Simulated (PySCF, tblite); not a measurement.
# BeHO+: diradical character, part 3 of 4

tblite 0.8.0 and PySCF 2.14.0. Atoms count from 0. Earlier steps stand in the parts before.

### Step 15. Diradical character: HF/def2-TZVP, geometry of multiplicity 1

The job: settings as JSON, then the geometry in Å.

```
{"job": {"kind": "bs", "xc": "HF", "basis": "def2-TZVP", "rks": true, "grid": 1}, "charge": 1, "high_spin_multiplicity": 3}
O      1.255883     0.427653    -0.009770
Be     0.027824    -0.452348    -0.024253
H     -1.260745     0.330020     0.008917
```

Method: HF/def2-TZVP high-spin, broken-symmetry and restricted single points, gas phase.

Log:

```text
high-spin state, multiplicity 3
final grid: 27608 points
cycle   1  E = -89.5932480640  dE =  1.262e-01  |g| = 2.601e-01  |ddm| = 9.839e-01
cycle   2  E = -89.6618652403  dE = -6.862e-02  |g| = 8.555e-02  |ddm| = 3.367e-01
cycle   3  E = -89.6714930592  dE = -9.628e-03  |g| = 4.282e-02  |ddm| = 9.852e-02
cycle   4  E = -89.6740613831  dE = -2.568e-03  |g| = 2.422e-02  |ddm| = 5.021e-02
cycle   5  E = -89.6752152683  dE = -1.154e-03  |g| = 1.521e-02  |ddm| = 3.183e-02
cycle   6  E = -89.6761990672  dE = -9.838e-04  |g| = 1.064e-02  |ddm| = 3.821e-02
cycle   7  E = -89.6769299555  dE = -7.309e-04  |g| = 7.642e-03  |ddm| = 4.029e-02
cycle   8  E = -89.6774887111  dE = -5.588e-04  |g| = 8.001e-03  |ddm| = 3.839e-02
cycle   9  E = -89.6773137150  dE =  1.750e-04  |g| = 7.930e-03  |ddm| = 1.121e-02
cycle  10  E = -89.6769807262  dE =  3.330e-04  |g| = 6.847e-03  |ddm| = 2.307e-02
[... 15 cycles left out ...]
cycle  26  E = -89.6764921982  dE = -2.662e-05  |g| = 1.158e-02  |ddm| = 2.248e-03
cycle  27  E = -89.6765618156  dE = -6.962e-05  |g| = 1.150e-02  |ddm| = 5.938e-03
cycle  28  E = -89.6764921537  dE =  6.966e-05  |g| = 1.158e-02  |ddm| = 5.914e-03
cycle  29  E = -89.6761104275  dE =  3.817e-04  |g| = 8.113e-03  |ddm| = 3.944e-02
cycle  30  E = -89.6759471812  dE =  1.632e-04  |g| = 8.800e-03  |ddm| = 1.568e-02
cycle  31  E = -89.6769175379  dE = -9.704e-04  |g| = 9.624e-03  |ddm| = 8.628e-02
cycle  32  E = -89.6759853654  dE =  9.322e-04  |g| = 9.785e-03  |ddm| = 8.091e-02
cycle  33  E = -89.6763140124  dE = -3.286e-04  |g| = 7.474e-03  |ddm| = 2.959e-02
cycle  34  E = -89.6759994976  dE =  3.145e-04  |g| = 7.455e-03  |ddm| = 2.914e-02
cycle  35  E = -89.6777048840  dE = -1.705e-03  |g| = 1.207e-02  |ddm| = 1.340e-01
SCF not converged, last energy = -89.6777048840
restart with level shift 0.3
final grid: 27608 points
cycle   1  E = -89.6778527804  dE = -1.479e-04  |g| = 7.404e-03  |ddm| = 1.068e-02
cycle   2  E = -89.6779786901  dE = -1.259e-04  |g| = 7.494e-03  |ddm| = 6.887e-03
cycle   3  E = -89.6780665583  dE = -8.787e-05  |g| = 7.832e-03  |ddm| = 4.546e-03
cycle   4  E = -89.6778147478  dE =  2.518e-04  |g| = 1.075e-02  |ddm| = 1.457e-02
cycle   5  E = -89.6776789845  dE =  1.358e-04  |g| = 1.022e-02  |ddm| = 7.813e-03
cycle   6  E = -89.6774853636  dE =  1.936e-04  |g| = 1.010e-02  |ddm| = 1.192e-02
cycle   7  E = -89.6762749522  dE =  1.210e-03  |g| = 2.528e-02  |ddm| = 7.697e-02
cycle   8  E = -89.6762168964  dE =  5.806e-05  |g| = 1.745e-02  |ddm| = 1.685e-02
cycle   9  E = -89.6762397268  dE = -2.283e-05  |g| = 1.332e-02  |ddm| = 5.016e-03
cycle  10  E = -89.6762895054  dE = -4.978e-05  |g| = 1.097e-02  |ddm| = 4.856e-03
...
cycle  60  E = -89.6758183428  dE =  8.952e-04  |g| = 2.266e-02  |ddm| = 7.006e-02
cycle  61  E = -89.6755960149  dE =  2.223e-04  |g| = 1.929e-02  |ddm| = 2.348e-02
cycle  62  E = -89.6756344105  dE = -3.840e-05  |g| = 1.441e-02  |ddm| = 5.442e-03
cycle  63  E = -89.6756674443  dE = -3.303e-05  |g| = 1.251e-02  |ddm| = 2.843e-03
cycle  64  E = -89.6754592478  dE =  2.082e-04  |g| = 1.575e-02  |ddm| = 1.610e-02
cycle  65  E = -89.6767781651  dE = -1.319e-03  |g| = 2.443e-02  |ddm| = 1.516e-01
cycle  66  E = -89.6775905775  dE = -8.124e-04  |g| = 9.990e-03  |ddm| = 3.386e-02
cycle  67  E = -89.6766591364  dE =  9.314e-04  |g| = 2.101e-02  |ddm| = 7.396e-02
cycle  68  E = -89.6762601394  dE =  3.990e-04  |g| = 1.963e-02  |ddm| = 3.480e-02
cycle  69  E = -89.6767750836  dE = -5.149e-04  |g| = 8.332e-03  |ddm| = 4.281e-02
cycle  70  E = -89.6766130187  dE =  1.621e-04  |g| = 1.222e-02  |ddm| = 1.587e-02
SCF not converged, last energy = -89.6766130187

broken-symmetry state, M_S = 0, start: spins of the second site flipped
final grid: 12736 points
cycle   1  E = -89.6653076998  dE = -1.263e-02  |g| = 4.511e-02  |ddm| = 9.111e-02
cycle   2  E = -89.6673727935  dE = -2.065e-03  |g| = 1.914e-02  |ddm| = 4.189e-02
cycle   3  E = -89.6682279731  dE = -8.552e-04  |g| = 1.595e-02  |ddm| = 2.567e-02
cycle   4  E = -89.6686944015  dE = -4.664e-04  |g| = 1.114e-02  |ddm| = 1.774e-02
cycle   5  E = -89.6694564924  dE = -7.621e-04  |g| = 8.276e-03  |ddm| = 3.602e-02
cycle   6  E = -89.6700472682  dE = -5.908e-04  |g| = 2.754e-03  |ddm| = 5.583e-02
cycle   7  E = -89.6700634416  dE = -1.617e-05  |g| = 2.003e-03  |ddm| = 6.128e-03
cycle   8  E = -89.6700726207  dE = -9.179e-06  |g| = 1.175e-03  |ddm| = 1.060e-02
cycle   9  E = -89.6700747991  dE = -2.178e-06  |g| = 2.539e-04  |ddm| = 2.973e-03
cycle  10  E = -89.6700749574  dE = -1.583e-07  |g| = 2.131e-04  |ddm| = 1.155e-03
cycle  11  E = -89.6700750625  dE = -1.050e-07  |g| = 5.304e-05  |ddm| = 6.331e-04
cycle  12  E = -89.6700750729  dE = -1.049e-08  |g| = 4.027e-05  |ddm| = 1.202e-04
cycle  13  E = -89.6700750812  dE = -8.278e-09  |g| = 3.414e-05  |ddm| = 9.831e-05
converged SCF energy = -89.6700750812

<S^2> high spin = 2.0472, broken symmetry = 1.0106
E(HS) - E(BS) = -1434.91 cm-1
J_noodleman = 1434.91 cm-1
J_unprojected = 717.46 cm-1
J_yamaguchi = 1384.32 cm-1

restricted closed-shell singlet
final grid: 12736 points
cycle   1  E = -89.1399884893  dE =  1.236e-01  |g| = 1.339e+00  |ddm| = 1.124e+00
cycle   2  E = -88.5733085308  dE =  5.667e-01  |g| = 2.051e+00  |ddm| = 1.568e+00
cycle   3  E = -89.5633268657  dE = -9.900e-01  |g| = 1.969e-01  |ddm| = 1.024e+00
cycle   4  E = -89.5825912162  dE = -1.926e-02  |g| = 8.106e-02  |ddm| = 1.924e-01
cycle   5  E = -89.5875700496  dE = -4.979e-03  |g| = 2.530e-02  |ddm| = 1.313e-01
cycle   6  E = -89.5881871194  dE = -6.171e-04  |g| = 1.146e-02  |ddm| = 4.130e-02
cycle   7  E = -89.5884364954  dE = -2.494e-04  |g| = 8.460e-03  |ddm| = 2.281e-02
cycle   8  E = -89.5887433905  dE = -3.069e-04  |g| = 5.151e-03  |ddm| = 3.907e-02
cycle   9  E = -89.5888943524  dE = -1.510e-04  |g| = 1.463e-03  |ddm| = 4.323e-02
cycle  10  E = -89.5889016591  dE = -7.307e-06  |g| = 3.252e-04  |ddm| = 8.913e-03
cycle  11  E = -89.5889018495  dE = -1.903e-07  |g| = 8.250e-05  |ddm| = 1.337e-03
cycle  12  E = -89.5889018557  dE = -6.246e-09  |g| = 1.415e-05  |ddm| = 1.582e-04
converged SCF energy = -89.5889018557
```

Run time: 0.2 s. Hardware: 1 thread of Arm Neoverse V2, shared host.

Diagnosis: the SCF of the high-spin state did not converge, so J is no result here.

### Step 16. Diradical character: wB97X/def2-TZVP, geometry of multiplicity 1

The job: settings as JSON, then the geometry in Å.

```
{"job": {"kind": "bs", "xc": "wB97X", "basis": "def2-TZVP", "rks": true, "grid": 1}, "charge": 1, "high_spin_multiplicity": 3}
O      1.255883     0.427653    -0.009770
Be     0.027824    -0.452348    -0.024253
H     -1.260745     0.330020     0.008917
```

Method: wB97X/def2-TZVP high-spin, broken-symmetry and restricted single points, gas phase.

Log:

```text
high-spin state, multiplicity 3
final grid: 12736 points
cycle   1  E = -90.0073169720  dE =  2.761e-01  |g| = 2.601e-01  |ddm| = 9.970e-01
cycle   2  E = -90.0501211975  dE = -4.280e-02  |g| = 2.479e-01  |ddm| = 4.173e-01
cycle   3  E = -90.0761426733  dE = -2.602e-02  |g| = 6.457e-02  |ddm| = 1.560e-01
cycle   4  E = -90.0801272417  dE = -3.985e-03  |g| = 2.062e-02  |ddm| = 5.997e-02
cycle   5  E = -90.0816771477  dE = -1.550e-03  |g| = 1.378e-02  |ddm| = 4.107e-02
cycle   6  E = -90.0829733017  dE = -1.296e-03  |g| = 1.062e-02  |ddm| = 5.048e-02
cycle   7  E = -90.0836682169  dE = -6.949e-04  |g| = 5.842e-03  |ddm| = 4.626e-02
cycle   8  E = -90.0838715919  dE = -2.034e-04  |g| = 1.629e-03  |ddm| = 3.200e-02
cycle   9  E = -90.0838860128  dE = -1.442e-05  |g| = 9.126e-04  |ddm| = 8.704e-03
cycle  10  E = -90.0838874708  dE = -1.458e-06  |g| = 3.664e-04  |ddm| = 1.957e-03
cycle  11  E = -90.0838879507  dE = -4.799e-07  |g| = 2.199e-04  |ddm| = 1.082e-03
cycle  12  E = -90.0838880969  dE = -1.462e-07  |g| = 3.930e-05  |ddm| = 7.992e-04
cycle  13  E = -90.0838881030  dE = -6.188e-09  |g| = 1.315e-05  |ddm| = 1.782e-04
converged SCF energy = -90.0838881030

broken-symmetry state, M_S = 0, start: spins of the second site flipped
final grid: 12736 points
cycle   1  E = -90.0696346740  dE = -5.561e-03  |g| = 2.931e-02  |ddm| = 6.379e-02
cycle   2  E = -90.0705067435  dE = -8.721e-04  |g| = 1.764e-02  |ddm| = 3.388e-02
cycle   3  E = -90.0708607250  dE = -3.540e-04  |g| = 1.587e-02  |ddm| = 1.812e-02
cycle   4  E = -90.0712036305  dE = -3.429e-04  |g| = 7.805e-03  |ddm| = 2.002e-02
cycle   5  E = -90.0714956722  dE = -2.920e-04  |g| = 2.501e-03  |ddm| = 3.277e-02
cycle   6  E = -90.0715395351  dE = -4.386e-05  |g| = 1.025e-03  |ddm| = 1.373e-02
cycle   7  E = -90.0715445763  dE = -5.041e-06  |g| = 3.471e-04  |ddm| = 5.113e-03
cycle   8  E = -90.0715453283  dE = -7.520e-07  |g| = 1.752e-04  |ddm| = 1.357e-03
cycle   9  E = -90.0715455520  dE = -2.236e-07  |g| = 5.635e-05  |ddm| = 9.352e-04
cycle  10  E = -90.0715455719  dE = -1.991e-08  |g| = 2.258e-05  |ddm| = 3.143e-04
cycle  11  E = -90.0715455739  dE = -1.976e-09  |g| = 1.609e-05  |ddm| = 5.868e-05
converged SCF energy = -90.0715455739

<S^2> high spin = 2.0167, broken symmetry = 1.0089
E(HS) - E(BS) = -2708.87 cm-1
J_noodleman = 2708.87 cm-1
J_unprojected = 1354.44 cm-1
J_yamaguchi = 2687.85 cm-1

restricted closed-shell singlet
final grid: 12736 points
cycle   1  E = -89.7816388922  dE =  1.474e-01  |g| = 1.023e+00  |ddm| = 7.958e-01
cycle   2  E = -88.8330501206  dE =  9.486e-01  |g| = 2.295e+00  |ddm| = 1.462e+00
cycle   3  E = -90.0266540412  dE = -1.194e+00  |g| = 4.683e-02  |ddm| = 1.035e+00
cycle   4  E = -90.0278645028  dE = -1.210e-03  |g| = 3.316e-02  |ddm| = 5.875e-02
cycle   5  E = -90.0283358863  dE = -4.714e-04  |g| = 6.265e-03  |ddm| = 3.412e-02
cycle   6  E = -90.0284019718  dE = -6.609e-05  |g| = 4.067e-03  |ddm| = 1.458e-02
cycle   7  E = -90.0284299250  dE = -2.795e-05  |g| = 1.777e-03  |ddm| = 1.035e-02
cycle   8  E = -90.0284437989  dE = -1.387e-05  |g| = 9.063e-04  |ddm| = 9.427e-03
cycle   9  E = -90.0284472629  dE = -3.464e-06  |g| = 2.852e-04  |ddm| = 5.899e-03
cycle  10  E = -90.0284475033  dE = -2.404e-07  |g| = 6.426e-05  |ddm| = 1.758e-03
cycle  11  E = -90.0284475073  dE = -4.016e-09  |g| = 2.175e-05  |ddm| = 1.135e-04
converged SCF energy = -90.0284475073
```

Run time: 1.3 s. Hardware: 1 thread of Arm Neoverse V2, shared host.

From this job:

| quantity | value |
| --- | --- |
| J (Yamaguchi) | 2688 cm⁻¹ |
| low less high spin, projected | 15.5 kcal/mol |
| closed shell less high spin (no spin gap: the broken-symmetry state lies far lower) | 34.8 kcal/mol |

### Step 17. Diradical character: TPSSh/def2-TZVP, geometry of multiplicity 1

The job: settings as JSON, then the geometry in Å.

```
{"job": {"kind": "bs", "xc": "TPSSh", "basis": "def2-TZVP", "rks": true, "grid": 2}, "charge": 1, "high_spin_multiplicity": 3}
O      1.255883     0.427653    -0.009770
Be     0.027824    -0.452348    -0.024253
H     -1.260745     0.330020     0.008917
```

Level: TPSSh/def2-TZVP high-spin, broken-symmetry and restricted single points, gas phase.

Log:

```text
high-spin state, multiplicity 3
final grid: 27608 points
cycle   1  E = -90.1253267946  dE = -9.807e-04  |g| = 1.335e-02  |ddm| = 8.060e-02
cycle   2  E = -90.1242811454  dE =  1.046e-03  |g| = 4.740e-02  |ddm| = 4.535e-02
cycle   3  E = -90.1254621691  dE = -1.181e-03  |g| = 5.190e-03  |ddm| = 2.844e-02
cycle   4  E = -90.1254782072  dE = -1.604e-05  |g| = 6.474e-04  |ddm| = 4.200e-03
cycle   5  E = -90.1254786026  dE = -3.955e-07  |g| = 7.462e-04  |ddm| = 1.599e-03
cycle   6  E = -90.1254788758  dE = -2.732e-07  |g| = 2.767e-04  |ddm| = 3.899e-04
cycle   7  E = -90.1254789152  dE = -3.944e-08  |g| = 7.550e-05  |ddm| = 1.863e-04
cycle   8  E = -90.1254789189  dE = -3.678e-09  |g| = 9.956e-06  |ddm| = 7.750e-05
converged SCF energy = -90.1254789189

broken-symmetry state, M_S = 0, start: spins of the second site flipped
final grid: 27608 points
cycle   1  E = -90.1116989473  dE = -3.422e-03  |g| = 7.226e-02  |ddm| = 1.095e-01
cycle   2  E = -90.0807569373  dE =  3.094e-02  |g| = 2.474e-01  |ddm| = 2.137e-01
cycle   3  E = -90.1147976768  dE = -3.404e-02  |g| = 9.448e-03  |ddm| = 1.705e-01
cycle   4  E = -90.1148306056  dE = -3.293e-05  |g| = 9.856e-03  |ddm| = 1.309e-02
cycle   5  E = -90.1148856218  dE = -5.502e-05  |g| = 2.955e-03  |ddm| = 6.756e-03
cycle   6  E = -90.1148915890  dE = -5.967e-06  |g| = 2.163e-04  |ddm| = 3.739e-03
cycle   7  E = -90.1148916583  dE = -6.928e-08  |g| = 1.326e-04  |ddm| = 4.921e-04
cycle   8  E = -90.1148916781  dE = -1.984e-08  |g| = 2.964e-05  |ddm| = 2.457e-04
cycle   9  E = -90.1148916817  dE = -3.628e-09  |g| = 2.742e-05  |ddm| = 8.634e-05
converged SCF energy = -90.1148916817

<S^2> high spin = 2.0122, broken symmetry = 1.0090
E(HS) - E(BS) = -2323.63 cm-1
J_noodleman = 2323.63 cm-1
J_unprojected = 1161.81 cm-1
J_yamaguchi = 2316.18 cm-1

restricted closed-shell singlet
final grid: 27608 points
cycle   1  E = -88.9935152746  dE =  9.783e-01  |g| = 1.921e+00  |ddm| = 1.396e+00
cycle   2  E = -87.1224601967  dE =  1.871e+00  |g| = 3.733e+00  |ddm| = 2.464e+00
cycle   3  E = -89.1091843347  dE = -1.987e+00  |g| = 1.578e+00  |ddm| = 1.064e+00
cycle   4  E = -89.7884493853  dE = -6.793e-01  |g| = 8.548e-01  |ddm| = 1.423e+00
cycle   5  E = -90.0416816882  dE = -2.532e-01  |g| = 2.713e-01  |ddm| = 7.866e-01
cycle   6  E = -90.0689459041  dE = -2.726e-02  |g| = 1.149e-01  |ddm| = 2.826e-01
cycle   7  E = -90.0725376468  dE = -3.592e-03  |g| = 5.945e-02  |ddm| = 4.624e-02
cycle   8  E = -90.0735105790  dE = -9.729e-04  |g| = 3.021e-02  |ddm| = 2.146e-02
cycle   9  E = -90.0737970931  dE = -2.865e-04  |g| = 1.090e-02  |ddm| = 1.412e-02
cycle  10  E = -90.0738287356  dE = -3.164e-05  |g| = 5.107e-03  |ddm| = 3.666e-03
cycle  11  E = -90.0738367819  dE = -8.046e-06  |g| = 1.630e-03  |ddm| = 2.140e-03
cycle  12  E = -90.0738376679  dE = -8.860e-07  |g| = 2.805e-04  |ddm| = 8.296e-04
cycle  13  E = -90.0738376950  dE = -2.708e-08  |g| = 1.296e-05  |ddm| = 1.632e-04
cycle  14  E = -90.0738376950  dE = -5.898e-11  |g| = 1.508e-07  |ddm| = 8.538e-06
converged SCF energy = -90.0738376950
```

Run time: 3.5 s. Hardware: 1 thread of Arm Neoverse V2, shared host.

Key values:

| quantity | value |
| --- | --- |
| J (Yamaguchi) | 2316 cm⁻¹ |
| low less high spin, projected | 13.3 kcal/mol |
| closed shell less high spin (no spin gap: the broken-symmetry state lies far lower) | 32.4 kcal/mol |

### Step 18. Diradical character: HF/def2-TZVP in dichloromethane, geometry of multiplicity 1

The job: settings as JSON, then the geometry in Å.

```
{"job": {"kind": "bs", "xc": "HF", "basis": "def2-TZVP", "rks": true, "grid": 1, "solvent": "dichloromethane"}, "charge": 1, "high_spin_multiplicity": 3}
O      1.255883     0.427653    -0.009770
Be     0.027824    -0.452348    -0.024253
H     -1.260745     0.330020     0.008917
```

Level: HF/def2-TZVP high-spin, broken-symmetry and restricted single points, IEF-PCM dichloromethane.

Log:

```text
high-spin state, multiplicity 3
final grid: 12736 points
cycle   1  E = -89.7369463604  dE = -1.683e-02  |g| = 2.371e-01  |ddm| = 9.854e-01
cycle   2  E = -89.8011319524  dE = -6.419e-02  |g| = 8.817e-02  |ddm| = 2.821e-01
cycle   3  E = -89.8147566311  dE = -1.362e-02  |g| = 3.667e-02  |ddm| = 1.174e-01
cycle   4  E = -89.8184627009  dE = -3.706e-03  |g| = 2.276e-02  |ddm| = 6.062e-02
cycle   5  E = -89.8198652381  dE = -1.403e-03  |g| = 1.399e-02  |ddm| = 3.862e-02
cycle   6  E = -89.8205641298  dE = -6.989e-04  |g| = 9.112e-03  |ddm| = 3.117e-02
cycle   7  E = -89.8208878479  dE = -3.237e-04  |g| = 3.772e-03  |ddm| = 2.875e-02
cycle   8  E = -89.8209442252  dE = -5.638e-05  |g| = 1.511e-03  |ddm| = 1.228e-02
cycle   9  E = -89.8209538588  dE = -9.634e-06  |g| = 5.275e-04  |ddm| = 4.902e-03
cycle  10  E = -89.8209549740  dE = -1.115e-06  |g| = 1.298e-04  |ddm| = 1.880e-03
cycle  11  E = -89.8209550166  dE = -4.260e-08  |g| = 4.390e-05  |ddm| = 3.840e-04
cycle  12  E = -89.8209550202  dE = -3.628e-09  |g| = 1.935e-05  |ddm| = 1.041e-04
converged SCF energy = -89.8209550202

broken-symmetry state, M_S = 0, start: spins of the second site flipped
final grid: 12736 points
cycle   1  E = -89.8180327259  dE = -5.133e-03  |g| = 2.794e-02  |ddm| = 5.002e-02
cycle   2  E = -89.8185019668  dE = -4.692e-04  |g| = 9.326e-03  |ddm| = 1.691e-02
cycle   3  E = -89.8186199144  dE = -1.179e-04  |g| = 4.002e-03  |ddm| = 1.081e-02
cycle   4  E = -89.8186663540  dE = -4.644e-05  |g| = 1.453e-03  |ddm| = 9.384e-03
cycle   5  E = -89.8186727875  dE = -6.433e-06  |g| = 4.177e-04  |ddm| = 4.555e-03
cycle   6  E = -89.8186729972  dE = -2.097e-07  |g| = 1.821e-04  |ddm| = 6.259e-04
cycle   7  E = -89.8186730446  dE = -4.736e-08  |g| = 4.954e-05  |ddm| = 3.490e-04
cycle   8  E = -89.8186730497  dE = -5.196e-09  |g| = 2.347e-05  |ddm| = 9.155e-05
converged SCF energy = -89.8186730497

<S^2> high spin = 2.0119, broken symmetry = 1.0068
E(HS) - E(BS) = -500.83 cm-1
J_noodleman = 500.83 cm-1
J_unprojected = 250.42 cm-1
J_yamaguchi = 498.27 cm-1

restricted closed-shell singlet
final grid: 12736 points
cycle   1  E = -89.2001854376  dE =  1.629e-01  |g| = 1.477e+00  |ddm| = 1.242e+00
cycle   2  E = -88.9258179252  dE =  2.744e-01  |g| = 1.983e+00  |ddm| = 1.510e+00
cycle   3  E = -89.6812770990  dE = -7.555e-01  |g| = 1.215e-01  |ddm| = 8.643e-01
cycle   4  E = -89.6992803852  dE = -1.800e-02  |g| = 1.164e-01  |ddm| = 1.712e-01
cycle   5  E = -89.7108789545  dE = -1.160e-02  |g| = 5.116e-02  |ddm| = 1.844e-01
cycle   6  E = -89.7134327407  dE = -2.554e-03  |g| = 1.155e-02  |ddm| = 1.075e-01
cycle   7  E = -89.7137269576  dE = -2.942e-04  |g| = 8.718e-03  |ddm| = 2.818e-02
cycle   8  E = -89.7139263076  dE = -1.993e-04  |g| = 6.241e-03  |ddm| = 2.657e-02
cycle   9  E = -89.7141434341  dE = -2.171e-04  |g| = 3.251e-03  |ddm| = 4.502e-02
cycle  10  E = -89.7141714073  dE = -2.797e-05  |g| = 8.001e-04  |ddm| = 1.957e-02
cycle  11  E = -89.7141723317  dE = -9.244e-07  |g| = 2.311e-04  |ddm| = 2.963e-03
cycle  12  E = -89.7141724009  dE = -6.924e-08  |g| = 1.533e-04  |ddm| = 5.237e-04
cycle  13  E = -89.7141724498  dE = -4.891e-08  |g| = 1.432e-04  |ddm| = 2.621e-04
cycle  14  E = -89.7141725775  dE = -1.277e-07  |g| = 1.283e-04  |ddm| = 7.200e-04
cycle  15  E = -89.7141730460  dE = -4.685e-07  |g| = 3.544e-05  |ddm| = 4.484e-03
cycle  16  E = -89.7141730767  dE = -3.075e-08  |g| = 2.569e-06  |ddm| = 1.439e-03
cycle  17  E = -89.7141730767  dE = -2.272e-11  |g| = 5.409e-07  |ddm| = 3.604e-05
converged SCF energy = -89.7141730767
```

Wall time 0.4 s (1 thread of Arm Neoverse V2, shared host).

From this job:

| quantity | value |
| --- | --- |
| J (Yamaguchi) | 498 cm⁻¹ |
| low less high spin, projected | 2.9 kcal/mol |
| closed shell less high spin (no spin gap: the broken-symmetry state lies far lower) | 67.0 kcal/mol |

### Step 19. Diradical character: CASSCF and SC-NEVPT2/def2-TZVP (2,2), geometry of multiplicity 1

The job: settings as JSON, then the geometry in Å.

```
{"job": {"kind": "cas", "basis": "def2-TZVP", "active": "natural", "max": 4, "thr": 0.05, "orbitals": "average"}, "charge": 1, "high_spin_multiplicity": 3}
O      1.255883     0.427653    -0.009770
Be     0.027824    -0.452348    -0.024253
H     -1.260745     0.330020     0.008917
```

Level: CASSCF and SC-NEVPT2/def2-TZVP spin states, gas phase.

Log:

```text
start orbitals: natural orbitals of the high-spin HF determinant (not converged)
active space: 2 electrons in 2 orbitals, 5 closed; orbitals optimised for multiplicities 3 1
macro   0  E = -89.6528193460  dE =  0.000e+00  |g| = 1.017e-01
macro   1  E = -89.6564618020  dE = -3.642e-03  |g| = 7.542e-02
macro   2  E = -89.6617737004  dE = -5.312e-03  |g| = 1.264e-01
macro   3  E = -89.6637343818  dE = -1.961e-03  |g| = 8.317e-02
macro   4  E = -89.6648856677  dE = -1.151e-03  |g| = 2.565e-02
macro   5  E = -89.6649676845  dE = -8.202e-05  |g| = 8.478e-03
macro   6  E = -89.6649862357  dE = -1.855e-05  |g| = 3.253e-03
macro   7  E = -89.6649883639  dE = -2.128e-06  |g| = 1.564e-03
macro   8  E = -89.6649890515  dE = -6.877e-07  |g| = 4.158e-04
macro   9  E = -89.6649890910  dE = -3.950e-08  |g| = 2.420e-04
CASSCF converged, mean energy = -89.6649890910
2S+1 = 3  root 0  E(CAS) = -89.66694460  E(NEVPT2) = -89.90859318  occupations 1.000 1.000
2S+1 = 1  root 0  E(CAS) = -89.66303358  E(NEVPT2) = -89.90416817  occupations 1.000 1.000
2S+1 = 1  root 1  E(CAS) = -89.36566465  E(NEVPT2) = -89.79075352  occupations 2.000 0.000
2S+1 = 1  root 2  E(CAS) = -89.06832482  E(NEVPT2) = -89.80365671  occupations 2.000 0.000
D(spin-spin) = -0.1950 cm-1, E/D = 0.292
D(spin-orbit) = 0.0350 cm-1, D(total) = 0.2153 cm-1, E/D = 0.316
```

Wall time 0.9 s (1 thread of Arm Neoverse V2, shared host).

From this job:

| quantity | value |
| --- | --- |
| J (CASSCF) | 429 cm⁻¹ |
| J (NEVPT2) | 486 cm⁻¹ |
| low less high spin (NEVPT2) | 2.8 kcal/mol |
| diradical index y0 | 1.00 |
| zero-field D | 0.215 cm⁻¹ |

(Part 3 of 4 ends here.)
